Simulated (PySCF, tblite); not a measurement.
# C₅H₁₄SeSi: geometry, infrared bands and NMR shifts

Wanted: the infrared bands and NMR shifts of C₅H₁₄SeSi (`C[Si](C)(C)CC[SeH]`), by calculation.

The runs use tblite 0.8.0 and PySCF 2.14.0, with density-fitted response routines of our own; the level of theory stands in each step. All values are computed, except where a source is named. Atoms count from 0, in the outputs and in this text.

**1. The starting structure**

21 atoms, charge 0, multiplicity 1; geometry from: force field or distance geometry start.

Bonds of the start (Å): C0–Si1 1.87, Si1–C2 1.86, Si1–C3 1.87, Si1–C4 1.89, C4–C5 1.53, C5–Se6 1.95, C0–H7 1.10, C0–H8 1.11, C0–H9 1.12, C2–H10 1.10, C2–H11 1.12, C2–H12 1.12, C3–H13 1.10, C3–H14 1.10, C3–H15 1.10, C4–H16 1.11, C4–H17 1.12, C5–H18 1.12, C5–H19 1.10, Se6–H20 1.53.

**2. Optimising the geometry with GFN2-xTB**

What the job is given:

```
{"job": {"kind": "relax", "xc": "GFN2-xTB", "basis": "xTB"}, "charge": 0, "multiplicity": 1}
C     -1.868000    -1.459300     0.327400
Si    -0.687600    -0.076500    -0.089600
C     -1.314100     1.511900     0.651300
C     -0.560600     0.093400    -1.944800
C      0.994000    -0.504000     0.655800
C      2.021600     0.581300     0.348300
Se     3.745400     0.109700     1.132300
H     -1.499700    -2.403200    -0.100800
H     -1.954300    -1.562000     1.430900
H     -2.877400    -1.220400    -0.092800
H     -0.660700     2.351200     0.353400
H     -2.350300     1.706400     0.267800
H     -1.355800     1.433700     1.763800
H      0.099600     0.942800    -2.194000
H     -0.138400    -0.836900    -2.361300
H     -1.573900     0.259900    -2.345700
H      0.882800    -0.616700     1.749900
H      1.329300    -1.474400     0.217000
H      1.700900     1.553500     0.791700
H      2.164600     0.701800    -0.738900
H      3.893700    -1.075500     0.177900
```

Launch:

```bash
OMP_NUM_THREADS=1 python probes_run.py task.json out
```

This one command runs all jobs of the session in turn.

Output:

```text
step      E/eV     max force
  0    -617.83156    1.321
  1    -617.98427    0.726
  2    -618.05311    0.361
  3    -618.07564    0.320
  4    -618.10701    0.436
  5    -618.12365    0.372
  6    -618.14917    0.403
  7    -618.16120    0.235
  8    -618.16692    0.163
  9    -618.16878    0.133
 10    -618.17000    0.105
 11    -618.17106    0.113
 12    -618.17238    0.128
 13    -618.17393    0.118
 14    -618.17521    0.068
 15    -618.17598    0.055
 16    -618.17645    0.055
 17    -618.17678    0.055
 18    -618.17698    0.033
 19    -618.17707    0.017
 20    -618.17712    0.021
 21    -618.17716    0.025
 22    -618.17721    0.021
 23    -618.17724    0.012
 24    -618.17727    0.012
 25    -618.17729    0.014
 26    -618.17732    0.014
 27    -618.17734    0.017
 28    -618.17737    0.020
 29    -618.17742    0.023
 30    -618.17748    0.024
 31    -618.17755    0.024
 32    -618.17763    0.021
 33    -618.17770    0.022
 34    -618.17777    0.027
 35    -618.17785    0.029
 36    -618.17793    0.023
 37    -618.17800    0.024
 38    -618.17807    0.028
 39    -618.17814    0.023
 40    -618.17818    0.014
 41    -618.17820    0.008
```

Step by step: (not every step is listed)

```csv
step,energy from step 0 (eV),largest force (eV/Å)
0,0.0000,1.3214
1,-0.1527,0.7257
2,-0.2215,0.3605
3,-0.2441,0.3200
4,-0.2754,0.4357
5,-0.2921,0.3719
6,-0.3176,0.4027
7,-0.3296,0.2350
8,-0.3354,0.1632
10,-0.3384,0.1053
12,-0.3408,0.1284
14,-0.3437,0.0681
16,-0.3449,0.0546
18,-0.3454,0.0329
20,-0.3456,0.0207
22,-0.3456,0.0210
24,-0.3457,0.0116
26,-0.3458,0.0136
28,-0.3458,0.0205
30,-0.3459,0.0239
32,-0.3461,0.0214
34,-0.3462,0.0268
36,-0.3464,0.0229
37,-0.3464,0.0235
38,-0.3465,0.0278
39,-0.3466,0.0233
40,-0.3466,0.0138
41,-0.3466,0.0081
```

Distances of close pairs at the start and the end, largest changes first:

```csv
bond,before (Å),after (Å),change (Å)
Se6–H20,1.529,1.446,-0.082
Si1–C2,1.861,1.907,+0.046
Si1–C3,1.867,1.908,+0.040
C0–Si1,1.865,1.906,+0.040
C5–Se6,1.952,1.988,+0.037
C2–H11,1.122,1.086,-0.036
Si1–C4,1.888,1.922,+0.034
C0–H9,1.119,1.085,-0.034
```

The final coordinates are the input of the step that follows.

**3. Vibrational analysis with GFN2-xTB**

What the job is given:

```
{"job": {"kind": "ir", "xc": "GFN2-xTB", "basis": "xTB"}, "charge": 0, "multiplicity": 1}
C     -1.907954    -1.498952     0.348000
Si    -0.721438    -0.072319    -0.086693
C     -1.346325     1.563640     0.668788
C     -0.576207     0.097747    -1.981322
C      1.008758    -0.510738     0.627581
C      2.036504     0.557914     0.344441
Se     3.832040     0.139710     1.088724
H     -1.563594    -2.441510    -0.066207
H     -2.003202    -1.627550     1.421640
H     -2.900762    -1.311002    -0.048225
H     -0.716066     2.402008     0.386767
H     -2.353471     1.787440     0.330022
H     -1.370040     1.520121     1.753741
H      0.048783     0.940335    -2.262016
H     -0.145378    -0.793984    -2.427287
H     -1.549891     0.251002    -2.436236
H      0.936103    -0.664436     1.704952
H      1.345321    -1.458045     0.201145
H      1.772624     1.506562     0.812643
H      2.177581     0.719009    -0.724114
H      3.987694    -1.090009     0.343185
```

Output:

```text
mode    cm-1     km/mol
  1      39.1      0.79
  2      58.2      1.39
  3      88.5      0.63
  4     100.5      0.09
  5     112.8      0.14
  6     115.1      0.08
  7     147.0      2.31
  8     159.6      0.93
  9     166.5      0.78
 10     179.1     13.08
 11     207.3      6.55
 12     228.3      6.58
 13     253.5      9.57
 14     559.9      0.44
 15     616.7      1.61
 16     667.4      6.26
 17     707.0      6.50
 18     728.4     11.63
 19     742.3     20.39
 20     743.6     13.39
 21     776.3      0.04
 22     790.2      5.75
 23     794.9      1.72
 24     838.9    114.66
 25     854.7    191.53
 26     874.8    319.48
 27     885.6    110.74
 28    1062.6     55.43
 29    1078.3     26.78
 30    1187.8     11.30
 31    1250.0      5.46
 32    1262.5    122.29
 33    1373.7     20.69
 34    1373.9     19.16
 35    1378.0      5.70
 36    1437.0      0.08
 37    1477.2      1.33
 38    1482.3      0.31
 39    1484.1      0.04
 40    1484.3      0.11
 41    1489.3      0.30
 42    1490.0      0.45
 43    1490.9      1.91
 44    2044.8    431.30
 45    2963.2     11.84
 46    2973.8     25.79
 47    2980.5     27.91
 48    2988.5     22.91
 49    3037.9      7.40
 50    3038.6     15.88
 51    3040.0     21.73
 52    3040.9     32.57
 53    3042.3      8.72
 54    3045.1      6.46
 55    3047.2     46.65
 56    3048.8     31.97
 57    3050.6     76.28
```

The strongest bands and the atoms that carry them (share of the mass-weighted mode):

```csv
cm⁻¹,km/mol,atoms
839,114.7,"H7 13 %, H8 12 %"
855,191.5,"Si1 23 %, H10 19 %, H13 17 %"
875,319.5,"Si1 20 %, H9 15 %, H11 12 %, H15 11 %"
886,110.7,"Si1 13 %, H17 11 %, C5 10 %"
1063,55.4,"C4 41 %, C5 37 %"
1262,122.3,"H17 26 %, H16 22 %, C4 17 %, H18 15 %"
2045,431.3,H20 99 %
3051,76.3,"H9 53 %, H15 30 %"
```

**4. Nuclear shieldings: PBE0/pcSseg-1**

Same as in step 3 but for these lines:

```diff
@@ -1,2 +1,2 @@
-{"job": {"kind": "ir", "xc": "GFN2-xTB", "basis": "xTB"}, "charge": 0, "multiplicity": 1}
+{"job": {"kind": "nmr", "xc": "PBE0", "basis": "pcSseg-1"}, "charge": 0, "multiplicity": 1}
 C     -1.907954    -1.498952     0.348000
```

With the program's defaults for keys left out, this is: GIAO PBE0/pcSseg-1 NMR shielding, non-relativistic, gas phase.

Output:

```text
coarse grid: 74256 points
cycle   1  E = -2889.0074422912  dE = -7.510e-01  |g| = 8.443e-01  |ddm| = 4.029e+00
cycle   2  E = -2889.0018351314  dE =  5.607e-03  |g| = 6.773e-01  |ddm| = 9.236e-01
cycle   3  E = -2889.0923090571  dE = -9.047e-02  |g| = 1.226e-01  |ddm| = 5.845e-01
cycle   4  E = -2889.0959067920  dE = -3.598e-03  |g| = 3.749e-02  |ddm| = 1.509e-01
cycle   5  E = -2889.0962923042  dE = -3.855e-04  |g| = 1.077e-02  |ddm| = 4.696e-02
cycle   6  E = -2889.0963167964  dE = -2.449e-05  |g| = 1.047e-03  |ddm| = 8.662e-03
cycle   7  E = -2889.0963170586  dE = -2.623e-07  |g| = 4.609e-04  |ddm| = 1.871e-03
final grid: 156248 points
cycle   8  E = -2889.0963454287  dE = -1.039e-07  |g| = 4.793e-04  |ddm| = 3.120e-03
cycle   9  E = -2889.0963454130  dE =  1.571e-08  |g| = 5.404e-04  |ddm| = 1.108e-03
cycle  10  E = -2889.0963454893  dE = -7.630e-08  |g| = 7.006e-05  |ddm| = 5.718e-04
cycle  11  E = -2889.0963454906  dE = -1.320e-09  |g| = 8.764e-06  |ddm| = 7.955e-05
cycle  12  E = -2889.0963454907  dE = -1.955e-11  |g| = 4.890e-06  |ddm| = 1.610e-05
converged SCF energy = -2889.0963454907

GIAO shielding tensors (ppm)
atom      isotropic    diamagn.    paramagn.     s11        s22        s33       span
  0 C      187.517     254.521     -67.004    183.750    184.849    193.953     10.203
  1 Si     349.960     881.622    -531.662    343.717    349.905    356.259     12.543
  2 C      189.978     254.984     -65.006    185.004    188.931    196.000     10.996
  3 C      189.448     255.266     -65.818    184.076    188.694    195.573     11.497
  4 C      156.602     256.249     -99.647    137.941    148.906    182.959     45.017
  5 C      159.109     246.654     -87.545    135.898    163.725    177.703     41.806
  6 Se    1692.934    2996.556   -1303.621   1214.023   1584.752   2280.029   1066.006
  7 H       31.711      31.874      -0.162     27.214     29.466     38.454     11.240
  8 H       31.674      31.623       0.052     27.206     29.318     38.498     11.291
  9 H       31.717      30.649       1.069     27.137     28.860     39.155     12.018
 10 H       31.590      32.595      -1.005     26.866     30.196     37.708     10.842
 11 H       31.691      30.886       0.805     27.160     28.768     39.145     11.985
 12 H       31.771      31.928      -0.157     27.500     28.982     38.830     11.331
 13 H       31.590      32.810      -1.220     26.942     30.171     37.657     10.715
 14 H       31.841      32.459      -0.618     27.616     29.165     38.742     11.126
 15 H       31.714      31.121       0.594     27.170     28.789     39.185     12.015
 16 H       30.414      33.832      -3.419     25.674     31.859     33.708      8.034
 17 H       30.967      35.050      -4.083     25.815     32.846     34.240      8.425
 18 H       29.799      31.115      -1.316     22.303     30.906     36.188     13.884
 19 H       28.666      31.585      -2.918     20.039     30.257     35.703     15.664
 20 H       29.979      29.633       0.346     21.156     27.707     41.074     19.918
```

It took 45 s on 1 thread of Arm Neoverse V1, shared host; peak memory 1.1 GiB.

Shifts follow as δ = σ(reference) − σ, with reference shieldings (ppm) from runs at the same level and on the same kind of geometry: 1H TMS 31.72, 13C TMS 186.9, 29Si TMS 349.2, 77Se Me2Se 1758. The references are single molecules in the gas phase. Atoms listed in one row are averaged.

```csv
atoms,environment,σ (ppm),δ (ppm)
C4,sp3 CH2 bonded to Si,156.6,30.3
C5,sp3 CH2 bonded to Se,159.1,27.8
"C0, C2, C3",methyl carbon bonded to Si,189.0,-2.1
"H18, H19",hydrogen on an sp3 CH2 bonded to Se,29.23,2.48
H20,hydrogen on a selenium bonded to C,29.98,1.74
"H16, H17",hydrogen on an sp3 CH2 bonded to Si,30.69,1.03
"H7, H8, H9, H10, H11 and 4 more",hydrogen on a methyl carbon bonded to Si,31.70,0.02
Si1,silicon bonded to 4 C,350.0,-0.8
Se6,"selenium bonded to C, H",1693,65
```

The run also stored atomic charges by several schemes (e):

```csv
atoms,Mulliken,IAO,Hirshfeld,ESP fit
"C0, C2, C3",-0.61,-0.72,-0.22,-0.69
Si1,0.92,1.07,0.42,0.91
C4,-0.50,-0.54,-0.17,-0.08
C5,-0.33,-0.34,-0.08,-0.23
Se6,-0.16,-0.03,-0.04,-0.28
```

Mayer bond orders: C0–Si1 0.97, Si1–C2 0.98, Si1–C3 0.97, Si1–C4 0.86, C4–C5 1.02, C5–Se6 1.03.

**5. What came out**

| quantity | value |
| --- | --- |
| strongest single infrared mode (GFN2-xTB) | 2045 cm⁻¹, 431 km/mol |
| zero-point energy (GFN2-xTB) | 108.0 kcal/mol |
| 13C shifts against TMS (PBE0/pcSseg-1, means over atoms taken as alike) | 30.3, 27.8, -2.1 ppm |
| 1H shifts against TMS (PBE0/pcSseg-1, means over atoms taken as alike) | 2.48, 1.74, 1.03, 0.02 ppm |
| 29Si shifts against TMS (PBE0/pcSseg-1) | -0.8 ppm |
| 77Se shifts against Me2Se (PBE0/pcSseg-1) | 65 ppm |

What this shows: The optimisation took 41 steps and gained 0.347 eV; among the close pairs (by a distance rule), Se6–H20 changed most, from 1.529 to 1.446 Å. No mode is imaginary among the 57: a minimum at this level. The strongest single mode, at 2045 cm⁻¹, moves mainly H20. Unscaled tight-binding wavenumbers are off by several per cent, some by more. Its intensities can rank the bands wrongly. At PBE0/pcSseg-1: The largest span, 1066 ppm, is at Se6, where the paramagnetic term is -1304 ppm. Spin-orbit coupling is left out, which matters for shieldings and couplings at and beside the heavy atoms.
